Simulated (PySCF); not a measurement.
# CoH₆S₆ (-4): ligand-field states, part 2 of 3

PySCF 2.14.0. Atoms count from 0. The steps go on from the part before.

## Step 5: Ligand-field states: state-averaged CASSCF (bond length × 0.98) in water

Job settings and geometry (Å):

```
{"job": {"kind": "lf", "basis": {"metal": "x2c-TZVPall", "ligand": "x2c-SVPall"}, "nevpt": true, "solvent": "water", "reuse": true}, "charge": -4, "metal": "Co", "open_shell": "d7"}
Co     0.000000     0.000000     0.000000
S      0.000000     0.000000     2.435300
H      1.320000     0.000000     2.685300
S      0.000000     0.000000    -2.435300
H     -1.320000     0.000000    -2.685300
S      2.435300     0.000000     0.000000
H      2.685300     1.320000     0.000000
S     -2.435300     0.000000     0.000000
H     -2.685300    -1.320000     0.000000
S      0.000000     2.435300     0.000000
H      0.000000     2.685300     1.320000
S     -0.000000    -2.435300     0.000000
H     -0.000000    -2.685300    -1.320000
```

Method: state-averaged CASSCF of the metal d shell, SC-NEVPT2 on the averaged canonical orbitals, state-interaction spin-orbit coupling.

The log of the run:

```text
basis functions 186, electrons 133, active (7e, 5o)
start from the orbitals of the previous structure
stage 1: DIIS on the effective Fock matrix, level shift 0.30
cycle   1  E = -3785.4431392176  dE = -3.785e+03  max|g| = 2.008e+00
cycle   2  E = -3786.5011382246  dE = -1.058e+00  max|g| = 2.278e-01
cycle   3  E = -3786.5396816445  dE = -3.854e-02  max|g| = 7.767e-02
cycle   4  E = -3786.5168774236  dE =  2.280e-02  max|g| = 1.221e-01
cycle   5  E = -3786.4749254453  dE =  4.195e-02  max|g| = 1.448e-01
cycle   6  E = -3786.4728684579  dE =  2.057e-03  max|g| = 1.482e-01
cycle   7  E = -3786.4923859995  dE = -1.952e-02  max|g| = 1.256e-01
cycle   8  E = -3786.5029196943  dE = -1.053e-02  max|g| = 1.362e-01
cycle   9  E = -3786.4873258924  dE =  1.559e-02  max|g| = 1.622e-01
cycle  10  E = -3786.4303465146  dE =  5.698e-02  max|g| = 2.236e-01
cycle  11  E = -3786.0692289644  dE =  3.611e-01  max|g| = 4.471e-01
cycle  12  E = -3785.2953884394  dE =  7.738e-01  max|g| = 9.693e-01
cycle  13  E = -3784.9524263559  dE =  3.430e-01  max|g| = 1.181e+00
cycle  14  E = -3784.2961925979  dE =  6.562e-01  max|g| = 1.440e+00
cycle  15  E = -3783.8992577617  dE =  3.969e-01  max|g| = 1.579e+00
stage 2: quasi-Newton rotations from the point of smallest gradient
cycle  17  E = -3786.5602219702  dE = -2.054e-02  max|g| = 1.390e-01
cycle  18  E = -3786.5686074733  dE = -8.386e-03  max|g| = 5.868e-02
cycle  19  E = -3786.5701233084  dE = -1.516e-03  max|g| = 2.636e-03
cycle  20  E = -3786.5701538054  dE = -3.050e-05  max|g| = 1.340e-03
cycle  21  E = -3786.5701567493  dE = -2.944e-06  max|g| = 3.723e-04
cycle  22  E = -3786.5701569643  dE = -2.149e-07  max|g| = 4.450e-05
cycle  23  E = -3786.5701569755  dE = -1.124e-08  max|g| = 1.541e-05
cycle  24  E = -3786.5701569764  dE = -9.436e-10  max|g| = 3.481e-06
converged average energy = -3786.5701569764

 mult deg   label        CASSCF/cm-1   NEVPT2/cm-1
   4   2   4Eg                 0.0           0.0
   4   1   4Ag                -6.8          20.2
   4   1   4Ag              5799.9        8765.5
   2   2   2Eg             13928.0        8798.3
   4   2   4Eg              5856.2        8826.4
   2   1   2Ag             19104.2       17578.5
   2   2   2Eg             19109.5       17582.7
   2   1   2Ag             18988.9       17641.1
   2   2   2Eg             19013.7       17678.2
   4   1   4Ag             12762.2       18832.8
   2   2   2Eg             24466.0       21389.5
   2   1   2Ag             24485.9       21418.4
   4   1   4Ag             22206.0       21692.8
   4   2   4Eg             22358.3       21886.7
   2   1   2Ag             23592.6       25200.0
   2   2   2Eg             27082.3       26979.1
   2   1   2Ag             27116.6       27059.5
   2   1   2Ag             28124.3       29066.5
   2   2   2Eg             28150.8       29071.8
   2   2   2Eg             30229.9       31212.9
   2   2   2Eg             33143.7       34208.7
   2   1   2Ag             33190.8       34248.9
   2   1   2Ag             33503.3       35820.5
   2   2   2Eg             33597.1       36050.3
   2   2   2Eg             33651.3       36387.9
   2   2   2Eg             44910.2       40849.3
   2   1   2Ag             44972.1       40933.5
   2   2   2Eg             45913.0       43591.3
   2   1   2Ag             45985.4       43734.2
   2   1   2Ag             46898.6       44363.3
   2   1   2Ag             69651.5       63433.0
   2   2   2Eg             69814.8       63645.4
   2   2   2Eg             70185.0       63908.3

spin-orbit levels / cm-1
      0.00  x2  4Eg 0.68 4Ag 0.32
    340.71  x2  4Eg 0.94 4Ag 0.06
    355.15  x2  4Ag 0.59 4Eg 0.40
    911.52  x2  4Eg 0.73 4Ag 0.26
    911.95  x2  4Eg 0.59 4Ag 0.40
    997.50  x2  4Eg 0.64 4Ag 0.36
   9265.82  x2  4Ag 0.43 2Eg 0.31 4Eg 0.25
   9270.95  x2  4Ag 0.36 4Eg 0.34 2Eg 0.28
   9309.96  x2  4Eg 0.69 4Ag 0.24 2Eg 0.06
   9408.90  x2  4Eg 0.51 4Ag 0.36 2Eg 0.11
   9420.88  x2  4Eg 0.66 2Eg 0.18 4Ag 0.15
   9544.35  x2  2Eg 0.57 4Eg 0.23 4Ag 0.20
   9557.63  x2  4Eg 0.52 2Eg 0.47
   9643.26  x2  4Eg 0.75 4Ag 0.24
  17820.58  x2  2Ag 0.37 2Ag 0.29 2Eg 0.16
  17825.22  x2  2Eg 0.58 2Eg 0.39
  18385.59  x2  2Ag 0.38 2Ag 0.29 2Eg 0.17
  18399.97  x2  2Eg 0.56 2Eg 0.41
  18482.61  x2  2Eg 0.66 2Ag 0.33
  18619.56  x2  2Eg 0.70 2Ag 0.29
  19522.07  x2  4Ag 0.96
  19522.19  x2  4Ag 0.96 2Eg 0.04
  21336.77  x2  2Eg 0.68 4Ag 0.22 4Eg 0.09
  21377.74  x2  2Ag 0.45 2Eg 0.26 4Eg 0.25
  21994.12  x2  2Eg 0.41 4Ag 0.26 2Ag 0.25
  22153.87  x2  4Ag 0.48 4Eg 0.43 2Eg 0.07
  22186.89  x2  4Eg 0.56 4Ag 0.43
  22263.12  x2  4Eg 1.00
  23077.26  x2  4Ag 0.35 4Eg 0.35 2Eg 0.29
  23121.80  x2  4Eg 0.54 2Eg 0.25 4Ag 0.19
```

Run time: 39 s. Hardware: 1 thread of Arm Neoverse N1, shared host; peak memory 0.6 GiB.

In short:

```
             quantity     value
spin-orbit constant ζ  506 cm⁻¹
```

Powder susceptibility:

```
T (K)  χT (cm³ K/mol)  μ(eff)
    2           1.831    3.83
   20           2.013    4.01
  100           2.788    4.72
  300           3.473    5.27
```

## Step 6: Ligand-field states: state-averaged CASSCF (bond length × 1.02) in water

Job settings and geometry (Å):

```
{"job": {"kind": "lf", "basis": {"metal": "x2c-TZVPall", "ligand": "x2c-SVPall"}, "nevpt": true, "solvent": "water", "reuse": true}, "charge": -4, "metal": "Co", "open_shell": "d7"}
Co     0.000000     0.000000     0.000000
S      0.000000     0.000000     2.534700
H      1.320000     0.000000     2.784700
S      0.000000     0.000000    -2.534700
H     -1.320000     0.000000    -2.784700
S      2.534700     0.000000     0.000000
H      2.784700     1.320000     0.000000
S     -2.534700     0.000000     0.000000
H     -2.784700    -1.320000     0.000000
S      0.000000     2.534700     0.000000
H      0.000000     2.784700     1.320000
S     -0.000000    -2.534700     0.000000
H     -0.000000    -2.784700    -1.320000
```

Method: state-averaged CASSCF of the metal d shell, SC-NEVPT2 on the averaged canonical orbitals, state-interaction spin-orbit coupling.

The log of the run:

```text
basis functions 186, electrons 133, active (7e, 5o)
start from the orbitals of the previous structure
stage 1: DIIS on the effective Fock matrix, level shift 0.30
cycle   1  E = -3785.2321440219  dE = -3.785e+03  max|g| = 1.885e+00
cycle   2  E = -3786.5267775872  dE = -1.295e+00  max|g| = 2.304e-01
cycle   3  E = -3786.5436283070  dE = -1.685e-02  max|g| = 1.266e-01
cycle   4  E = -3786.5846694239  dE = -4.104e-02  max|g| = 1.915e-01
cycle   5  E = -3786.5100236944  dE =  7.465e-02  max|g| = 1.412e-01
cycle   6  E = -3786.5396040461  dE = -2.958e-02  max|g| = 1.144e-01
cycle   7  E = -3786.5952052360  dE = -5.560e-02  max|g| = 6.355e-02
cycle   8  E = -3786.6121520899  dE = -1.695e-02  max|g| = 3.954e-02
cycle   9  E = -3786.6104156135  dE =  1.736e-03  max|g| = 2.697e-02
cycle  10  E = -3786.5555057926  dE =  5.491e-02  max|g| = 1.146e-01
cycle  11  E = -3785.8771795572  dE =  6.783e-01  max|g| = 5.119e-01
cycle  12  E = -3784.8188647819  dE =  1.058e+00  max|g| = 1.081e+00
cycle  13  E = -3784.1297513062  dE =  6.891e-01  max|g| = 1.488e+00
cycle  14  E = -3783.7688549263  dE =  3.609e-01  max|g| = 1.656e+00
cycle  15  E = -3783.5665958356  dE =  2.023e-01  max|g| = 1.749e+00
stage 2: quasi-Newton rotations from the point of smallest gradient
cycle  17  E = -3786.6142069340  dE = -3.791e-03  max|g| = 5.111e-02
cycle  18  E = -3786.6152173170  dE = -1.010e-03  max|g| = 1.667e-02
cycle  19  E = -3786.6152805337  dE = -6.322e-05  max|g| = 8.695e-04
cycle  20  E = -3786.6152831713  dE = -2.638e-06  max|g| = 2.136e-04
cycle  21  E = -3786.6152833337  dE = -1.625e-07  max|g| = 5.613e-05
cycle  22  E = -3786.6152833558  dE = -2.207e-08  max|g| = 2.167e-05
cycle  23  E = -3786.6152833581  dE = -2.302e-09  max|g| = 6.706e-06
converged average energy = -3786.6152833581

 mult deg   label        CASSCF/cm-1   NEVPT2/cm-1
   4   2   4Eg                 0.0           0.0
   4   1   4Ag                 2.7          28.1
   4   1   4Ag              4460.6        6731.0
   4   2   4Eg              4514.4        6788.9
   2   2   2Eg             15626.4       11471.3
   4   1   4Ag              9881.1       14593.4
   2   1   2Ag             19137.1       17945.6
   2   2   2Eg             19164.6       17986.3
   2   2   2Eg             19370.2       18001.1
   2   1   2Ag             19374.7       18007.5
   4   1   4Ag             21294.3       20179.5
   4   2   4Eg             21452.0       20376.0
   2   2   2Eg             24633.5       21551.5
   2   1   2Ag             24652.4       21580.8
   2   1   2Ag             22459.1       23379.3
   2   2   2Eg             26541.5       25877.8
   2   1   2Ag             26576.2       25950.8
   2   1   2Ag             27145.9       27417.0
   2   2   2Eg             27186.9       27428.1
   2   2   2Eg             29013.4       29674.9
   2   1   2Ag             31695.4       31938.4
   2   2   2Eg             31651.9       32000.7
   2   2   2Eg             31488.7       32535.6
   2   1   2Ag             31507.1       32837.8
   2   2   2Eg             31589.7       32908.1
   2   2   2Eg             44702.7       40541.3
   2   1   2Ag             44765.3       40624.1
   2   2   2Eg             45102.2       41843.4
   2   1   2Ag             45159.0       41950.7
   2   1   2Ag             46106.5       42984.3
   2   1   2Ag             69036.3       61978.7
   2   2   2Eg             69201.2       62209.4
   2   2   2Eg             69668.6       62826.8

spin-orbit levels / cm-1
      0.00  x2  4Eg 0.68 4Ag 0.31
    339.89  x2  4Eg 0.94 4Ag 0.05
    359.11  x2  4Ag 0.59 4Eg 0.40
    923.47  x2  4Eg 0.74 4Ag 0.25
    924.31  x2  4Eg 0.58 4Ag 0.40
   1014.34  x2  4Eg 0.62 4Ag 0.38
   7282.39  x2  4Ag 0.58 4Eg 0.42
   7326.01  x2  4Ag 0.63 4Eg 0.36
   7338.52  x2  4Eg 0.85 4Ag 0.14
   7425.43  x2  4Eg 0.62 4Ag 0.36
   7455.71  x2  4Eg 0.96
   7627.74  x2  4Eg 0.75 4Ag 0.25
  12100.97  x2  2Eg 0.99
  12108.45  x2  2Eg 0.99
  15244.00  x2  4Ag 0.98
  15244.58  x2  4Ag 0.98
  18206.34  x2  2Ag 0.34 2Ag 0.33 2Eg 0.16
  18211.88  x2  2Eg 0.53 2Eg 0.46
  18791.53  x2  2Ag 0.38 2Ag 0.31 2Eg 0.19
  18800.89  x2  2Eg 0.52 2Eg 0.47
  18909.95  x2  2Eg 0.64 2Ag 0.35
  18963.33  x2  2Eg 0.72 2Ag 0.27
  20541.43  x2  4Ag 0.82 2Eg 0.17
  20608.19  x2  4Ag 0.74 4Eg 0.20
  20695.90  x2  4Eg 0.75 2Ag 0.14 2Eg 0.06
  20735.22  x2  4Eg 0.89 2Eg 0.07 4Ag 0.04
  20760.38  x2  4Eg 1.00
  21187.16  x2  4Eg 0.70 4Ag 0.17 2Eg 0.08
  22472.10  x2  2Eg 0.74 4Ag 0.13 4Eg 0.11
  22492.58  x2  2Eg 0.39 2Ag 0.34 4Eg 0.23
```

Run time: 38 s. Hardware: 1 thread of Arm Neoverse N1, shared host; peak memory 0.59 GiB.

Key values:

| quantity | value |
| --- | --- |
| spin-orbit constant ζ | 510 cm⁻¹ |

Powder susceptibility:

```
T (K)  χT (cm³ K/mol)  μ(eff)
    2           1.876    3.87
   20           2.061    4.06
  100           2.855    4.78
  300           3.573    5.34
```

## Step 7: Ligand-field states: state-averaged CASSCF (bond length × 1.05) in water

Job settings and geometry (Å):

```
{"job": {"kind": "lf", "basis": {"metal": "x2c-TZVPall", "ligand": "x2c-SVPall"}, "nevpt": true, "solvent": "water", "reuse": true}, "charge": -4, "metal": "Co", "open_shell": "d7"}
Co     0.000000     0.000000     0.000000
S      0.000000     0.000000     2.609200
H      1.320000     0.000000     2.859200
S      0.000000     0.000000    -2.609200
H     -1.320000     0.000000    -2.859200
S      2.609200     0.000000     0.000000
H      2.859200     1.320000     0.000000
S     -2.609200     0.000000     0.000000
H     -2.859200    -1.320000     0.000000
S      0.000000     2.609200     0.000000
H      0.000000     2.859200     1.320000
S     -0.000000    -2.609200     0.000000
H     -0.000000    -2.859200    -1.320000
```

With the program's defaults for keys left out, this is: state-averaged CASSCF of the metal d shell, SC-NEVPT2 on the averaged canonical orbitals, state-interaction spin-orbit coupling.

The log of the run:

```text
basis functions 186, electrons 133, active (7e, 5o)
start from the orbitals of the previous structure
stage 1: DIIS on the effective Fock matrix, level shift 0.30
cycle   1  E = -3786.0557891321  dE = -3.786e+03  max|g| = 1.151e+00
cycle   2  E = -3786.5995879894  dE = -5.438e-01  max|g| = 1.417e-01
cycle   3  E = -3786.5596095966  dE =  3.998e-02  max|g| = 1.356e-01
cycle   4  E = -3786.6085176399  dE = -4.891e-02  max|g| = 7.759e-02
cycle   5  E = -3786.5868398751  dE =  2.168e-02  max|g| = 1.027e-01
cycle   6  E = -3786.5803141516  dE =  6.526e-03  max|g| = 9.503e-02
cycle   7  E = -3786.5977622795  dE = -1.745e-02  max|g| = 9.719e-02
cycle   8  E = -3786.6151197822  dE = -1.736e-02  max|g| = 8.115e-02
cycle   9  E = -3786.6177941510  dE = -2.674e-03  max|g| = 6.643e-02
cycle  10  E = -3786.6019313745  dE =  1.586e-02  max|g| = 1.355e-01
cycle  11  E = -3786.4828536000  dE =  1.191e-01  max|g| = 2.868e-01
cycle  12  E = -3786.1333162288  dE =  3.495e-01  max|g| = 4.433e-01
cycle  13  E = -3785.4445442043  dE =  6.888e-01  max|g| = 7.987e-01
cycle  14  E = -3785.0844026069  dE =  3.601e-01  max|g| = 9.472e-01
cycle  15  E = -3784.9890947684  dE =  9.531e-02  max|g| = 9.824e-01
stage 2: quasi-Newton rotations from the point of smallest gradient
cycle  17  E = -3786.6369231021  dE = -1.913e-02  max|g| = 1.961e-02
cycle  18  E = -3786.6374362238  dE = -5.131e-04  max|g| = 3.451e-02
cycle  19  E = -3786.6378497993  dE = -4.136e-04  max|g| = 3.489e-03
cycle  20  E = -3786.6378590318  dE = -9.232e-06  max|g| = 4.823e-04
cycle  21  E = -3786.6378598430  dE = -8.112e-07  max|g| = 1.563e-04
cycle  22  E = -3786.6378599155  dE = -7.249e-08  max|g| = 4.065e-05
cycle  23  E = -3786.6378599195  dE = -3.987e-09  max|g| = 1.286e-05
cycle  24  E = -3786.6378599199  dE = -4.434e-10  max|g| = 2.644e-06
converged average energy = -3786.6378599199

 mult deg   label        CASSCF/cm-1   NEVPT2/cm-1
   4   2   4Eg                 0.0           0.0
   4   1   4Ag                 8.5          32.7
   4   1   4Ag              3699.9        5592.4
   4   2   4Eg              3751.3        5647.0
   4   1   4Ag              8232.4       12195.7
   2   2   2Eg             16542.8       12957.2
   2   1   2Ag             19170.8       18052.4
   2   2   2Eg             19198.9       18094.1
   2   2   2Eg             19470.3       18203.5
   2   1   2Ag             19481.3       18218.1
   4   1   4Ag             20789.0       19359.9
   4   2   4Eg             20946.6       19554.4
   2   2   2Eg             24705.0       21611.2
   2   1   2Ag             24722.0       21640.3
   2   1   2Ag             21816.5       22363.6
   2   2   2Eg             26257.7       25325.1
   2   1   2Ag             26293.6       25388.1
   2   1   2Ag             26617.9       26521.2
   2   2   2Eg             26669.3       26532.6
   2   2   2Eg             28247.1       28784.6
   2   2   2Eg             30390.3       30413.2
   2   2   2Eg             30780.7       30535.1
   2   1   2Ag             30830.9       30582.7
   2   1   2Ag             30348.3       31067.5
   2   2   2Eg             30422.5       31218.7
   2   2   2Eg             44547.0       40313.2
   2   1   2Ag             44609.1       40394.0
   2   2   2Eg             44710.2       41029.9
   2   1   2Ag             44758.4       41118.5
   2   1   2Ag             45655.4       42221.4
   2   1   2Ag             68756.1       61324.6
   2   2   2Eg             68916.5       61553.2
   2   2   2Eg             69394.5       62276.8

spin-orbit levels / cm-1
      0.00  x2  4Eg 0.68 4Ag 0.31
    336.91  x2  4Eg 0.94 4Ag 0.05
    359.01  x2  4Ag 0.58 4Eg 0.41
    923.23  x2  4Eg 0.73 4Ag 0.25
    923.96  x2  4Eg 0.58 4Ag 0.40
   1023.30  x2  4Eg 0.62 4Ag 0.38
   6153.40  x2  4Ag 0.54 4Eg 0.45
   6207.01  x2  4Ag 0.61 4Eg 0.37
   6216.11  x2  4Eg 0.80 4Ag 0.18
   6297.11  x2  4Eg 0.61 4Ag 0.36
   6326.89  x2  4Eg 0.96
   6499.41  x2  4Eg 0.74 4Ag 0.25
  12877.10  x2  4Ag 0.98
  12877.81  x2  4Ag 0.98
  13578.29  x2  2Eg 0.99
  13586.08  x2  2Eg 0.99
  18349.62  x2  2Ag 0.40 2Ag 0.27 2Eg 0.18
  18355.69  x2  2Eg 0.55 2Eg 0.43
  18952.89  x2  2Ag 0.36 2Ag 0.32 2Eg 0.22
  18956.83  x2  2Eg 0.56 2Eg 0.43
  19089.35  x2  2Eg 0.72 2Ag 0.25
  19111.56  x2  2Eg 0.63 2Ag 0.36
  19803.14  x2  4Ag 0.88 4Eg 0.08 2Eg 0.04
  19810.01  x2  4Ag 0.76 4Eg 0.22
  19945.15  x2  4Eg 0.99
  19994.46  x2  4Eg 0.86 2Eg 0.08 4Ag 0.05
  20029.35  x2  4Eg 0.86 2Ag 0.08 2Eg 0.04
  20451.10  x2  4Eg 0.75 4Ag 0.19 2Eg 0.03
  22373.24  x2  2Eg 0.85 4Ag 0.07 4Eg 0.05
  22377.98  x2  2Eg 0.49 2Ag 0.34 4Eg 0.11
```

It took 40 s on 1 thread of Arm Neoverse N1, shared host; peak memory 0.64 GiB.

Key values:

| quantity | value |
| --- | --- |
| spin-orbit constant ζ | 512 cm⁻¹ |

Powder susceptibility:

```
T (K)  χT (cm³ K/mol)  μ(eff)
    2           1.909    3.91
   20           2.099    4.10
  100           2.911    4.83
  300           3.648    5.40
```

(Part 2 of 3 ends here.)
